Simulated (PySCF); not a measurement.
# SbTe: changing the method, part 2 of 2

PySCF 2.14.0; each run moves one setting of the base script, with the edits that it forces. Earlier steps stand in the parts before.

**6. CASSCF (ROHF)**

Run 4 changes step after the SCF: mp2 → casscf; SCF type: UHF → ROHF; active space: none → 1 electrons in 2 orbitals.

File input.py:

```python
from pyscf import gto, scf, mcscf

mol = gto.M(
    atom='Sb 0 0 0; Te 0 0 2.685',
    basis='def2-svp',
    ecp={'Sb': 'def2-svp', 'Te': 'def2-svp'},
    charge=0,
    spin=1,
    verbose=4,
)
mf = scf.ROHF(mol)
mf.kernel()
mc = mcscf.CASSCF(mf, 2, 1)
mc.kernel()
mc.analyze()
mf.dip_moment()
print('orbital energies (hartree):', mf.mo_energy[..., max(0, mol.nelec[1]-3):mol.nelec[0]+3].round(4))
```

Launch:

```sh
$ OMP_NUM_THREADS=1 python input.py
```

Output:

```text
[... 20 set-up lines left out, the same as in an earlier log ...]
******** <class 'pyscf.scf.rohf.ROHF'> ********
method = ROHF
[... 12 set-up lines left out, the same as in an earlier log ...]
num. doubly occ = 23  num. singly occ = 1
[... 1 set-up line left out, the same as in an earlier log ...]
init E= -451.517336175714

WARN: HOMO -1.10625143881587 >= LUMO -1.10625143881586

cycle= 1 E= -505.053957227964  delta_E= -53.5  |g|= 2.24  |ddm|= 8.12
  HOMO = 0.0373694516562058  LUMO = 0.0754971186513034  gap/eV = 1.03751
cycle= 2 E= -505.314228759013  delta_E= -0.26  |g|= 1.43  |ddm|= 4.18
  HOMO = -0.0882583904067671  LUMO = -0.0125857512301293  gap/eV = 2.05916
cycle= 3 E= -505.971768905575  delta_E= -0.658  |g|= 0.741  |ddm|=  2.3
  HOMO = -0.191891818836021  LUMO = -0.0755501190186756  gap/eV = 3.16582
cycle= 4 E= -506.252914141459  delta_E= -0.281  |g|= 0.097  |ddm|= 1.01
  HOMO = -0.145951211718486  LUMO = -0.0441624832239205  gap/eV = 2.76981
cycle= 5 E= -506.259209666017  delta_E= -0.0063  |g|= 0.0333  |ddm|= 0.168
  HOMO = -0.147623637314996  LUMO = -0.0461612305093801  gap/eV = 2.76093
cycle= 6 E= -506.260599006621  delta_E= -0.00139  |g|= 0.0177  |ddm|= 0.0753
  HOMO = -0.14924370688715  LUMO = -0.0465972361304114  gap/eV = 2.79315
cycle= 7 E= -506.261289982442  delta_E= -0.000691  |g|= 0.013  |ddm|= 0.0592
  HOMO = -0.150882573662299  LUMO = -0.0467632554154092  gap/eV = 2.83323
cycle= 8 E= -506.261719192123  delta_E= -0.000429  |g|= 0.00389  |ddm|= 0.0562
  HOMO = -0.150890445542451  LUMO = -0.0466259024638793  gap/eV = 2.83718
cycle= 9 E= -506.261805556395  delta_E= -8.64e-05  |g|= 0.00191  |ddm|= 0.0282
  HOMO = -0.151167353778916  LUMO = -0.0466653868464206  gap/eV = 2.84364
cycle= 10 E= -506.261819118619  delta_E= -1.36e-05  |g|= 0.000986  |ddm|= 0.00871
  HOMO = -0.150983523299416  LUMO = -0.0466215884835997  gap/eV = 2.83983
cycle= 11 E= -506.261825810532  delta_E= -6.69e-06  |g|= 0.000442  |ddm|= 0.00811
  HOMO = -0.15108524915983  LUMO = -0.0466504682358746  gap/eV = 2.84182
cycle= 12 E= -506.2618269217  delta_E= -1.11e-06  |g|= 0.00011  |ddm|= 0.00402
  HOMO = -0.151035965450335  LUMO = -0.04664744002537  gap/eV = 2.84056
cycle= 13 E= -506.261826960521  delta_E= -3.88e-08  |g|= 4.49e-05  |ddm|= 0.000701
  HOMO = -0.15103238672036  LUMO = -0.0466476442842154  gap/eV = 2.84045
cycle= 14 E= -506.261826967637  delta_E= -7.12e-09  |g|= 4.73e-06  |ddm|= 0.000386
  HOMO = -0.151033757155398  LUMO = -0.0466475633121544  gap/eV = 2.84049
cycle= 15 E= -506.261826967762  delta_E= -1.25e-10  |g|= 1.76e-06  |ddm|= 3.57e-05
  HOMO = -0.151033657219471  LUMO = -0.0466476087686667  gap/eV = 2.84049
Extra cycle  E= -506.261826967768  delta_E= -5.68e-12  |g|= 1.15e-06  |ddm|= 5.22e-06
converged SCF energy = -506.261826967768

******** <class 'pyscf.mcscf.mc1step.CASSCF'> ********
CAS (1e+0e, 2o), ncore = 23, nvir = 27
max_cycle_macro = 50
max_cycle_micro = 4
conv_tol = 1e-07
conv_tol_grad = None
orbital rotation max_stepsize = 0.02
orbital rotation threshold for CI restart = 0.01
augmented hessian ah_max_cycle = 30
augmented hessian ah_conv_tol = 1e-12
augmented hessian ah_linear dependence = 1e-14
augmented hessian ah_level shift = 1e-08
augmented hessian ah_start_tol = 2.5
augmented hessian ah_start_cycle = 3
augmented hessian ah_grad_trust_region = 3
kf_trust_region = 3
kf_interval = 4
ci_response_space = 4
ci_grad_trust_region = 3
with_dep4 0
natorb = False
canonicalization = True
sorting_mo_energy = False
ao2mo_level = 2
internal_rotation = False
******** <class 'pyscf.fci.direct_spin1.FCISolver'> ********
max. cycles = 50
conv_tol = 1e-08
davidson only = False
linear dependence = 1e-12
level shift = 0.001
max iter space = 12
nroots = 1
pspace_size = 400
spin = None
CASCI E = -506.261826967767  S^2 = 0.7500000
Set conv_tol_grad to 0.000316228
macro iter   1 (  1 JK    1 micro), CASSCF E = -506.261826967767  dE =  0.00000000e+00  S^2 = 0.7500000
               |grad[o]|=1.15e-06  |grad[c]|=5.33e-15  |ddm|=    0  |maxRot[o]|=    0
1-step CASSCF converged in   1 macro (  1 JK   1 micro) steps
CASSCF canonicalization
Density matrix diagonal elements [1.00000000e+00 2.16897866e-26]
CASSCF energy = -506.261826967767
CASCI E = -506.261826967767  E(CI) = -0.306343354483545  S^2 = 0.7500000
Natural occ [ 1. -0.]
Natural orbital (expansion on meta-Lowdin AOs) in CAS space
               #1        #2
0 Sb 4s          0.00000   0.00000
0 Sb 5s         -0.00000   0.00000
0 Sb 6s          0.00000   0.00000
0 Sb 7s         -0.00000  -0.00000
0 Sb 4px        -0.00000   0.00000
0 Sb 4py         0.09548  -0.00140
0 Sb 4pz        -0.00193  -0.06929
0 Sb 5px         0.00000   0.00000
0 Sb 5py        -0.03761   0.00053
0 Sb 5pz        -0.00076  -0.02630
0 Sb 6px         0.00000   0.00000
0 Sb 6py         0.92590  -0.01627
0 Sb 6pz         0.01872   0.80449
0 Sb 7px         0.00000   0.00000
0 Sb 7py        -0.06147  -0.00006
0 Sb 7pz         0.00124  -0.00302
0 Sb 4dxy       -0.00068  -0.04939
0 Sb 4dyz       -0.00000   0.00000
0 Sb 4dz^2      -0.03387   0.00100
0 Sb 4dxz        0.00000   0.00000
0 Sb 4dx2-y2     0.00000   0.00000
0 Sb 5dxy       -0.00097  -0.05512
0 Sb 5dyz        0.00000  -0.00000
0 Sb 5dz^2      -0.04786   0.00111
0 Sb 5dxz       -0.00000  -0.00000
0 Sb 5dx2-y2    -0.00000  -0.00000
1 Te 4s         -0.00000   0.00000
1 Te 5s          0.00000   0.00000
1 Te 6s          0.00000  -0.00000
1 Te 7s         -0.00000  -0.00000
1 Te 4px         0.00000   0.00000
1 Te 4py         0.02416  -0.00097
1 Te 4pz         0.00049   0.04808
1 Te 5px        -0.00000   0.00000
1 Te 5py        -0.00818   0.00035
1 Te 5pz         0.00017   0.01754
1 Te 6px        -0.00000  -0.00000
1 Te 6py         0.33676  -0.01163
1 Te 6pz         0.00681   0.57502
1 Te 7px         0.00000  -0.00000
1 Te 7py         0.06766  -0.00069
1 Te 7pz        -0.00137  -0.03397
1 Te 4dxy       -0.00111  -0.05603
1 Te 4dyz       -0.00000   0.00000
1 Te 4dz^2       0.05505  -0.00113
1 Te 4dxz       -0.00000   0.00000
1 Te 4dx2-y2    -0.00000   0.00000
1 Te 5dxy       -0.00109  -0.06205
1 Te 5dyz       -0.00000  -0.00000
1 Te 5dz^2       0.05368  -0.00125
1 Te 5dxz        0.00000   0.00000
1 Te 5dx2-y2     0.00000   0.00000
<mo_coeff-mcscf|mo_coeff-hf>  1      1        1.00000000
<mo_coeff-mcscf|mo_coeff-hf>  2      2        1.00000000
<mo_coeff-mcscf|mo_coeff-hf>  3      3        1.00000000
<mo_coeff-mcscf|mo_coeff-hf>  4      4        1.00000000
<mo_coeff-mcscf|mo_coeff-hf>  5      5        1.00000000
<mo_coeff-mcscf|mo_coeff-hf>  6      6        1.00000000
<mo_coeff-mcscf|mo_coeff-hf>  7      7        1.00000000
<mo_coeff-mcscf|mo_coeff-hf>  8      8        1.00000000
<mo_coeff-mcscf|mo_coeff-hf>  9      9        1.00000000
<mo_coeff-mcscf|mo_coeff-hf>  10     10       1.00000000
<mo_coeff-mcscf|mo_coeff-hf>  11     11       1.00000000
<mo_coeff-mcscf|mo_coeff-hf>  12     12       1.00000000
<mo_coeff-mcscf|mo_coeff-hf>  13     13       1.00000000
<mo_coeff-mcscf|mo_coeff-hf>  14     14       1.00000000
<mo_coeff-mcscf|mo_coeff-hf>  15     15       1.00000000
<mo_coeff-mcscf|mo_coeff-hf>  16     16       1.00000000
<mo_coeff-mcscf|mo_coeff-hf>  17     17       1.00000000
<mo_coeff-mcscf|mo_coeff-hf>  18     18       1.00000000
<mo_coeff-mcscf|mo_coeff-hf>  19     19       1.00000000
<mo_coeff-mcscf|mo_coeff-hf>  20     20       1.00000000
<mo_coeff-mcscf|mo_coeff-hf>  21     21       1.00000000
<mo_coeff-mcscf|mo_coeff-hf>  22     22       1.00000000
<mo_coeff-mcscf|mo_coeff-hf>  23     23       1.00000000
<mo_coeff-mcscf|mo_coeff-hf>  24     24       1.00000000
<mo_coeff-mcscf|mo_coeff-hf>  25     25       1.00000000
<mo_coeff-mcscf|mo_coeff-hf>  26     26       1.00000000
<mo_coeff-mcscf|mo_coeff-hf>  27     27       1.00000000
<mo_coeff-mcscf|mo_coeff-hf>  28     28       1.00000000
<mo_coeff-mcscf|mo_coeff-hf>  29     29       1.00000000
<mo_coeff-mcscf|mo_coeff-hf>  30     30       1.00000000
<mo_coeff-mcscf|mo_coeff-hf>  31     31       1.00000000
<mo_coeff-mcscf|mo_coeff-hf>  32     32       1.00000000
<mo_coeff-mcscf|mo_coeff-hf>  33     33       1.00000000
<mo_coeff-mcscf|mo_coeff-hf>  34     34       1.00000000
<mo_coeff-mcscf|mo_coeff-hf>  35     35       1.00000000
<mo_coeff-mcscf|mo_coeff-hf>  36     36       1.00000000
<mo_coeff-mcscf|mo_coeff-hf>  37     37       1.00000000
<mo_coeff-mcscf|mo_coeff-hf>  38     38       1.00000000
<mo_coeff-mcscf|mo_coeff-hf>  39     39       1.00000000
<mo_coeff-mcscf|mo_coeff-hf>  40     40       1.00000000
<mo_coeff-mcscf|mo_coeff-hf>  41     41       1.00000000
<mo_coeff-mcscf|mo_coeff-hf>  42     42       1.00000000
<mo_coeff-mcscf|mo_coeff-hf>  43     43       1.00000000
<mo_coeff-mcscf|mo_coeff-hf>  44     44       1.00000000
<mo_coeff-mcscf|mo_coeff-hf>  45     45       1.00000000
<mo_coeff-mcscf|mo_coeff-hf>  46     46       1.00000000
<mo_coeff-mcscf|mo_coeff-hf>  47     47       1.00000000
<mo_coeff-mcscf|mo_coeff-hf>  48     48       1.00000000
<mo_coeff-mcscf|mo_coeff-hf>  49     49       1.00000000
<mo_coeff-mcscf|mo_coeff-hf>  50     50       1.00000000
<mo_coeff-mcscf|mo_coeff-hf>  51     51       1.00000000
<mo_coeff-mcscf|mo_coeff-hf>  52     52       1.00000000
** Largest CI components **
  [alpha occ-orbitals] [beta occ-orbitals]            CI coefficient
  [0]                  []                             -1.000000000000
 ** Mulliken pop on meta-lowdin orthogonal AOs  **
 ** Mulliken pop  **
pop of  0 Sb 4s           1.79718
pop of  0 Sb 5s           1.95739
pop of  0 Sb 6s           0.07896
pop of  0 Sb 7s           0.14482
pop of  0 Sb 4px          0.02466
pop of  0 Sb 4py          0.37655
pop of  0 Sb 4pz          0.37134
pop of  0 Sb 5px          1.82562
pop of  0 Sb 5py          1.63859
pop of  0 Sb 5pz          1.63849
pop of  0 Sb 6px          0.21167
pop of  0 Sb 6py          1.09028
pop of  0 Sb 6pz          0.64641
pop of  0 Sb 7px          0.91921
pop of  0 Sb 7py          0.01668
pop of  0 Sb 7pz          0.01363
pop of  0 Sb 4dxy         1.78496
pop of  0 Sb 4dyz         1.79046
pop of  0 Sb 4dz^2        1.78637
pop of  0 Sb 4dxz         1.77707
pop of  0 Sb 4dx2-y2      1.99868
pop of  0 Sb 5dxy         0.23277
pop of  0 Sb 5dyz         0.20954
pop of  0 Sb 5dz^2        0.23195
pop of  0 Sb 5dxz         0.22296
pop of  0 Sb 5dx2-y2      0.00132
pop of  1 Te 4s           1.78755
pop of  1 Te 5s           1.96167
pop of  1 Te 6s           0.04437
pop of  1 Te 7s           0.19581
pop of  1 Te 4px          0.02827
pop of  1 Te 4py          0.39955
pop of  1 Te 4pz          0.39304
pop of  1 Te 5px          1.80242
pop of  1 Te 5py          1.62813
pop of  1 Te 5pz          1.62791
pop of  1 Te 6px          0.21661
pop of  1 Te 6py          1.81715
pop of  1 Te 6pz          1.27022
pop of  1 Te 7px          1.00305
pop of  1 Te 7py          0.00945
pop of  1 Te 7pz          0.01201
pop of  1 Te 4dxy         1.80153
pop of  1 Te 4dyz         1.80825
pop of  1 Te 4dz^2        1.80095
pop of  1 Te 4dxz         1.79768
pop of  1 Te 4dx2-y2      1.99872
pop of  1 Te 5dxy         0.20810
pop of  1 Te 5dyz         0.19242
pop of  1 Te 5dz^2        0.20395
pop of  1 Te 5dxz         0.20235
pop of  1 Te 5dx2-y2      0.00128
 ** Mulliken atomic charges  **
charge of    0Sb =      0.21245
charge of    1Te =     -0.21245
Mulliken spin population analysis on meta-Lowdin AOs:
 ** Mulliken pop on meta-lowdin orthogonal AOs  **
 ** Mulliken pop  **
pop of  0 Sb 4s           0.00000
pop of  0 Sb 5s           0.00000
pop of  0 Sb 6s          -0.00000
pop of  0 Sb 7s           0.00000
pop of  0 Sb 4px         -0.00000
pop of  0 Sb 4py          0.00912
pop of  0 Sb 4pz          0.00000
pop of  0 Sb 5px         -0.00000
pop of  0 Sb 5py          0.00141
pop of  0 Sb 5pz          0.00000
pop of  0 Sb 6px         -0.00000
pop of  0 Sb 6py          0.85730
pop of  0 Sb 6pz          0.00035
pop of  0 Sb 7px          0.00000
pop of  0 Sb 7py          0.00378
pop of  0 Sb 7pz          0.00000
pop of  0 Sb 4dxy         0.00000
pop of  0 Sb 4dyz        -0.00000
pop of  0 Sb 4dz^2        0.00115
pop of  0 Sb 4dxz        -0.00000
pop of  0 Sb 4dx2-y2      0.00000
pop of  0 Sb 5dxy         0.00000
pop of  0 Sb 5dyz         0.00000
pop of  0 Sb 5dz^2        0.00229
pop of  0 Sb 5dxz         0.00000
pop of  0 Sb 5dx2-y2      0.00000
pop of  1 Te 4s          -0.00000
pop of  1 Te 5s          -0.00000
pop of  1 Te 6s          -0.00000
pop of  1 Te 7s           0.00000
pop of  1 Te 4px         -0.00000
pop of  1 Te 4py          0.00058
pop of  1 Te 4pz          0.00000
pop of  1 Te 5px          0.00000
pop of  1 Te 5py          0.00007
pop of  1 Te 5pz          0.00000
pop of  1 Te 6px          0.00000
pop of  1 Te 6py          0.11341
pop of  1 Te 6pz          0.00005
pop of  1 Te 7px         -0.00000
pop of  1 Te 7py          0.00458
pop of  1 Te 7pz          0.00000
pop of  1 Te 4dxy         0.00000
pop of  1 Te 4dyz         0.00000
pop of  1 Te 4dz^2        0.00303
pop of  1 Te 4dxz        -0.00000
pop of  1 Te 4dx2-y2      0.00000
pop of  1 Te 5dxy         0.00000
pop of  1 Te 5dyz         0.00000
pop of  1 Te 5dz^2        0.00288
pop of  1 Te 5dxz         0.00000
pop of  1 Te 5dx2-y2     -0.00000
 ** Mulliken atomic charges  **
charge of    0Sb =     22.12460
charge of    1Te =     23.87540
spop of 0 Sb 4s         0.00000
spop of 0 Sb 5s         0.00000
spop of 0 Sb 6s        -0.00000
spop of 0 Sb 7s         0.00000
spop of 0 Sb 4px       -0.00000
spop of 0 Sb 4py        0.00912
spop of 0 Sb 4pz        0.00000
spop of 0 Sb 5px       -0.00000
spop of 0 Sb 5py        0.00141
spop of 0 Sb 5pz        0.00000
spop of 0 Sb 6px       -0.00000
spop of 0 Sb 6py        0.85730
spop of 0 Sb 6pz        0.00035
spop of 0 Sb 7px        0.00000
spop of 0 Sb 7py        0.00378
spop of 0 Sb 7pz        0.00000
spop of 0 Sb 4dxy       0.00000
spop of 0 Sb 4dyz      -0.00000
spop of 0 Sb 4dz^2      0.00115
spop of 0 Sb 4dxz      -0.00000
spop of 0 Sb 4dx2-y2    0.00000
spop of 0 Sb 5dxy       0.00000
spop of 0 Sb 5dyz       0.00000
spop of 0 Sb 5dz^2      0.00229
spop of 0 Sb 5dxz       0.00000
spop of 0 Sb 5dx2-y2    0.00000
spop of 1 Te 4s        -0.00000
spop of 1 Te 5s        -0.00000
spop of 1 Te 6s        -0.00000
spop of 1 Te 7s         0.00000
spop of 1 Te 4px       -0.00000
spop of 1 Te 4py        0.00058
spop of 1 Te 4pz        0.00000
spop of 1 Te 5px        0.00000
spop of 1 Te 5py        0.00007
spop of 1 Te 5pz        0.00000
spop of 1 Te 6px        0.00000
spop of 1 Te 6py        0.11341
spop of 1 Te 6pz        0.00005
spop of 1 Te 7px       -0.00000
spop of 1 Te 7py        0.00458
spop of 1 Te 7pz        0.00000
spop of 1 Te 4dxy       0.00000
spop of 1 Te 4dyz       0.00000
spop of 1 Te 4dz^2      0.00303
spop of 1 Te 4dxz      -0.00000
spop of 1 Te 4dx2-y2    0.00000
spop of 1 Te 5dxy       0.00000
spop of 1 Te 5dyz       0.00000
spop of 1 Te 5dz^2      0.00288
spop of 1 Te 5dxz       0.00000
spop of 1 Te 5dx2-y2   -0.00000
Mulliken atomic spins:
spin of  0Sb =      0.87540
spin of  1Te =      0.12460
Dipole moment(X, Y, Z, Debye): -0.00000,  0.00000, -2.56585
orbital energies (hartree): [-0.3634 -0.3244 -0.3117 -0.151  -0.0466  0.0691  0.2953]
```

Run time: 1.9 s. Hardware: 1 thread of Arm Neoverse V1, shared host.

Result: E(SCF) = -506.261827 Eh (+0.0891 eV from the base), 15 cycles, E(CAS) − E(SCF) = 0.00000 Eh, μ = 2.57 D (of the SCF density).

Natural occupations of the active orbitals: 1.00, 0.00. All lie within 0.1 of a whole number.

**7. All runs together**

The summary covers parts 1 to 2.

```
          run  E(SCF) (hartree)  from base (eV)  cycles  gap, α spin (eV)  SCF dipole (D)                                                         after the SCF
         base       -506.265101               0      20              6.37            2.56                                MP2 correlation -5.911 eV, core frozen
 b3pw91 (UKS)       -508.527506  not comparable      18              1.20            1.49                                                                   n/a
  x3lyp (UKS)       -508.314666  not comparable      16              1.27            1.45                                                                   n/a
          MP2       -506.265101          0.0000      20              6.37            2.56                                             MP2 correlation -6.687 eV
CASSCF (ROHF)       -506.261827         +0.0891      15               n/a            2.57  CASSCF correlation 0.000 eV (this space leaves nothing to correlate)
```

Wall time on 1 thread of Arm Neoverse V1, shared host, start-up included: base 1.6 s; b3pw91 (UKS) 6.1 s; x3lyp (UKS) 8.2 s; MP2 1.6 s; CASSCF (ROHF) 1.9 s.

What this shows: The α-spin gap between the frontier levels is 1.2 eV with b3pw91 (20 % exact exchange) and 1.3 eV with x3lyp (22 %). A lower total energy from another functional means nothing by itself. The dearest run is “x3lyp (UKS)”, at 8.2 s against 1.6 s.
